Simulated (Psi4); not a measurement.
# GaSiH7O (SMILES [SiH3][OH+][GaH3-]) at BHLYP/6-31G(d) (spherical functions)

What is the energy change on altering one bond length of GaSiH7O at BHLYP/6-31G* (spherical functions)? 

Program for the calculation: Psi4 1.11.

6 further runs of the same task are left out: 5 that didn't finish, 1 set aside as unsound or not needed. Runs told in other sessions of the task aren't counted.

### 1 Starting point

GaSiH7O: 10 atoms, total charge 0, spin state singlet. As SMILES, `[SiH3][OH+][GaH3-]`. The shape is that of a PBE0-D4/def2-TZVP optimisation.

Bond lengths: Si1–O2 1.685 Å, O2–Ga3 2.176 Å, Si1–H4 1.485 Å, Si1–H5 1.480 Å, Si1–H6 1.475 Å, O2–H7 0.960 Å, Ga3–H8 1.571 Å, Ga3–H9 1.583 Å, Ga3–H10 1.578 Å. Some angles: Si1–O2–Ga3 118.1°, Si1–O2–H7 117.7°, Ga3–O2–H7 112.1°, O2–Si1–H4 106.7°, O2–Si1–H5 110.5°, O2–Si1–H6 105.9°, O2–Ga3–H8 100.1°, O2–Ga3–H9 92.2°, O2–Ga3–H10 95.6°, H4–Si1–H5 110.0°.

### 2 Energy and forces at BHLYP/6-31G(d) (spherical functions)

The input, job.json:

```json
{
  "schema_name": "qcschema_input",
  "schema_version": 1,
  "molecule": {
    "schema_name": "qcschema_molecule",
    "schema_version": 2,
    "symbols": ["Si", "O", "Ga", "H", "H", "H", "H", "H", "H", "H"],
    "geometry": [-0.91595025, 1.28520274, -2.43642389, -1.45924651, -0.441629, 0.1842483, 1.66692741, -1.04123909, 2.78772398, -3.33933503, 1.39839733, -3.84559266, 1.05068773, 0.07691185, -4.01547904, -0.13152494, 3.80439663, -1.53918193, -2.50180842, -1.91769407, 0.01908623, 0.57939003, 0.27703385, 5.21621102, 3.56326758, 0.47904557, 1.04426266, 1.64462865, -4.01680185, 2.59062554],
    "molecular_charge": 0,
    "molecular_multiplicity": 1,
    "fix_symmetry": "c1"
  },
  "driver": "gradient",
  "model": {
    "method": "bhhlyp",
    "basis": "6-31G*"
  },
  "keywords": {
    "puream": true,
    "e_convergence": 1e-09,
    "d_convergence": 1e-08,
    "scf_type": "pk",
    "dft_radial_points": 99,
    "dft_spherical_points": 590,
    "scf_properties": ["QUADRUPOLE", "LOWDIN_CHARGES", "MULLIKEN_CHARGES"]
  }
}
```

The run is started by

```console
$ psi4 --qcschema job.json -n 1 --memory 2200MB
```

stdout:

```text
[...]
  Running in c1 symmetry.
[...]
  Nuclear repulsion =  256.165787704500929
[...]
  Multiplicity = 1
[...]
  Nalpha       = 30
  Nbeta        = 30
[...]
    Number of basis functions: 78
[...]
   @RKS iter   1: -2291.57076275046347   -2.36688e+00   3.62183e-02 ADIIS/DIIS
[...]
   @RKS iter  12: -2293.40858321040105   -9.09495e-13   3.55983e-09 DIIS
[...]
    Orbital Energies [Eh]
    ---------------------
    Doubly Occupied:
       1A   -374.927761     2A    -67.188799     3A    -46.780642
       4A    -41.375397     5A    -41.372725     6A    -41.372614
       7A    -19.751947     8A     -5.835430     9A     -5.656309
      10A     -4.049164    11A     -4.042318    12A     -4.042002
      13A     -3.920806    14A     -3.918339    15A     -3.917974
      16A     -1.196569    17A     -0.953003    18A     -0.947833
      19A     -0.947587    20A     -0.944266    21A     -0.944084
      22A     -0.692518    23A     -0.600329    24A     -0.540082
      25A     -0.495945    26A     -0.449358    27A     -0.424825
      28A     -0.407870    29A     -0.330097    30A     -0.325610
[...]
  @RKS Final Energy: -2293.40858321040105
   => Energetics <=
    Nuclear Repulsion Energy =            256.1657877045009286
    One-Electron Energy =               -3703.4906882770897028
    Two-Electron Energy =                1208.7933739558689012
    DFT Exchange-Correlation Energy =     -54.8770565936815231
    Empirical Dispersion Energy =           0.0000000000000000
    VV10 Nonlocal Energy =                  0.0000000000000000
    Total Energy =                      -2293.4085832104015026
[...]
 Multipole Moments:
 ------------------------------------------------------------------------------------
     Multipole            Electronic (a.u.)      Nuclear  (a.u.)        Total (a.u.)
 ------------------------------------------------------------------------------------
 L = 1.  Multiply by 2.5417464519 to convert [e a0] to [Debye]
 Dipole X            :          4.3959412           -5.3705368           -0.9745956
 Dipole Y            :         -3.6897894            3.6780657           -0.0117237
 Dipole Z            :          8.8192238           -9.9690827           -1.1498589
 Magnitude           :                                                    1.5073651
 L = 2.  Multiply by 1.3450342976 to convert [e a0^2] to [Debye ang]
 Quadrupole XX       :       -164.7586836          136.5616733          -28.1970103
 Quadrupole XY       :         63.7718887          -62.2095020            1.5623867
[...]
  Mulliken Charges: (a.u.)
   Center  Symbol    Alpha    Beta     Spin     Total
       1    SI     6.62943  6.62943  0.00000  0.74115
       2     O     4.40540  4.40540  0.00000 -0.81079
       3    GA    15.52583 15.52583  0.00000 -0.05167
       4     H     0.55270  0.55270  0.00000 -0.10539
       5     H     0.54412  0.54412  0.00000 -0.08823
       6     H     0.53738  0.53738  0.00000 -0.07476
       7     H     0.25697  0.25697  0.00000  0.48607
       8     H     0.50698  0.50698  0.00000 -0.01397
       9     H     0.52591  0.52591  0.00000 -0.05183
      10     H     0.51529  0.51529  0.00000 -0.03058
[...]
  -Total Gradient:
     Atom            X                  Y                   Z
    ------   -----------------  -----------------  -----------------
       1       -0.001110197509    -0.004564023518     0.005635825346
       2        0.001500834498     0.003690940441    -0.002518898515
       3        0.000561090579    -0.000446399999     0.000587533164
       4       -0.003517428190     0.000091942800    -0.001689080782
       5        0.003270246050    -0.002056934091    -0.001762846064
       6        0.001436909200     0.003714385151     0.002080720383
       7       -0.001192720234    -0.001346524634    -0.000623758969
       8       -0.000146715811     0.000040042412    -0.000662392305
       9       -0.000660299627     0.000345885210    -0.000821653087
      10       -0.000142146861     0.000542469286    -0.000226561219
[...]
```

It took 18 s on 1 thread of AMD EPYC 9R45 (Zen 5), shared host; peak memory 1.3 GiB.

### 3 The distorted shape, same level

The input, calc.inp:

```
memory 2200 MB

molecule geom {
  0 1
  Si    -1.54351318    -0.73022608    -3.15424392
  O     -2.08680944    -2.45705781    -0.53357173
  Ga     1.03936449    -3.05666791     2.06990395
  H     -3.96689796    -0.61703148    -4.56341269
  H      0.42312480    -1.93851696    -4.73329907
  H     -0.13152494     3.80439663    -1.53918193
  H     -3.12937134    -3.93312289    -0.69873379
  H     -0.04817290    -1.73839497     4.49839099
  H      2.93570465    -1.53638324     0.32644263
  H      1.01706572    -6.03223067     1.87280552
  units au
  symmetry c1
}

set basis 6-31G*
set puream true
set e_convergence 1e-09
set d_convergence 1e-08
set scf_type pk
set dft_radial_points 99
set dft_spherical_points 590

result, w = gradient('bhhlyp', return_wfn=True)
oeprop(w, 'QUADRUPOLE', 'LOWDIN_CHARGES', 'DIPOLE')
print_variables()
```

The run is started by

```console
$ psi4 -n 1 calc.inp calc.out
```

calc.out, shortened:

```text
[...]
  Running in c1 symmetry.
[...]
  Nuclear repulsion =  252.604081101432740
[...]
  Multiplicity = 1
[...]
  Nalpha       = 30
  Nbeta        = 30
[...]
    Number of basis functions: 78
[...]
   @RKS iter   1: -2291.41392774091537   -2.40744e+00   3.62585e-02 ADIIS/DIIS
[...]
   @RKS iter  13: -2293.27036889041619   -4.54747e-13   1.94158e-09 DIIS
[...]
  @RKS Final Energy: -2293.27036889041619
   => Energetics <=
    Nuclear Repulsion Energy =            252.6040811014327403
    One-Electron Energy =               -3695.6455570251232530
    Two-Electron Energy =                1204.5612051437828995
    DFT Exchange-Correlation Energy =     -54.7900981105083105
    Empirical Dispersion Energy =           0.0000000000000000
    VV10 Nonlocal Energy =                  0.0000000000000000
    Total Energy =                      -2293.2703688904157389
[...]
  -Total Gradient:
     Atom            X                  Y                   Z
    ------   -----------------  -----------------  -----------------
       1       -0.010655546331    -0.038815566953    -0.011167898284
       2       -0.001944649968    -0.002953418544     0.002172580333
       3       -0.002357893107    -0.001137540483    -0.001738425641
       4       -0.003815561467    -0.004127770074    -0.003521180352
       5        0.000201829785    -0.006143715042    -0.004022965065
       6        0.016772384685     0.051337772318     0.019459513526
       7        0.001341946878    -0.000422020764    -0.000488594270
       8        0.000016874184     0.000375127632    -0.000255082403
       9       -0.000054964136     0.001151430721    -0.000641136786
      10        0.000488052377     0.000738038176     0.000192764001
[...]
 Multipole Moments:
[...]
```

Wall time 18 s (1 thread of AMD EPYC 9R45 (Zen 5), shared host); peak memory 1.3 GiB.

### 4 Summary of results

At BHLYP/6-31G* (spherical functions):

| quantity | value |
| --- | --- |
| first shape: total energy | -2293.40858 Eh |
| first shape: dipole moment | 3.83 D |
| first shape: HOMO energy | -8.86 eV |
| first shape: LUMO energy | 0.17 eV |
| first shape: HOMO–LUMO gap | 9.03 eV |
| first shape: largest force on an atom | 0.377 eV/Å |
| distorted shape: total energy | -2293.27037 Eh |
| distorted shape: dipole moment | 4.50 D |
| distorted shape: HOMO energy | -8.32 eV |
| distorted shape: LUMO energy | -2.09 eV |
| distorted shape: HOMO–LUMO gap | 6.23 eV |
| distorted shape: largest force on an atom | 2.952 eV/Å |
| energy change with the Si1–H6 bond stretched from 1.475 to 2.655 Å | 3.761 eV |

With the Si1–H6 bond stretched from 1.475 to 2.655 Å the energy rises by 3.76 eV (363 kJ/mol). The first shape isn't relaxed at this level, so the change isn't measured from a minimum. A restricted reference can't describe the breaking bond well at this length. The largest force (first shape) is 0.38 eV/Å: the shape isn't a stationary point for this species at this level. Mulliken charges (first shape) run from -0.81 on O2 to +0.74 on Si1; they depend strongly on the basis.
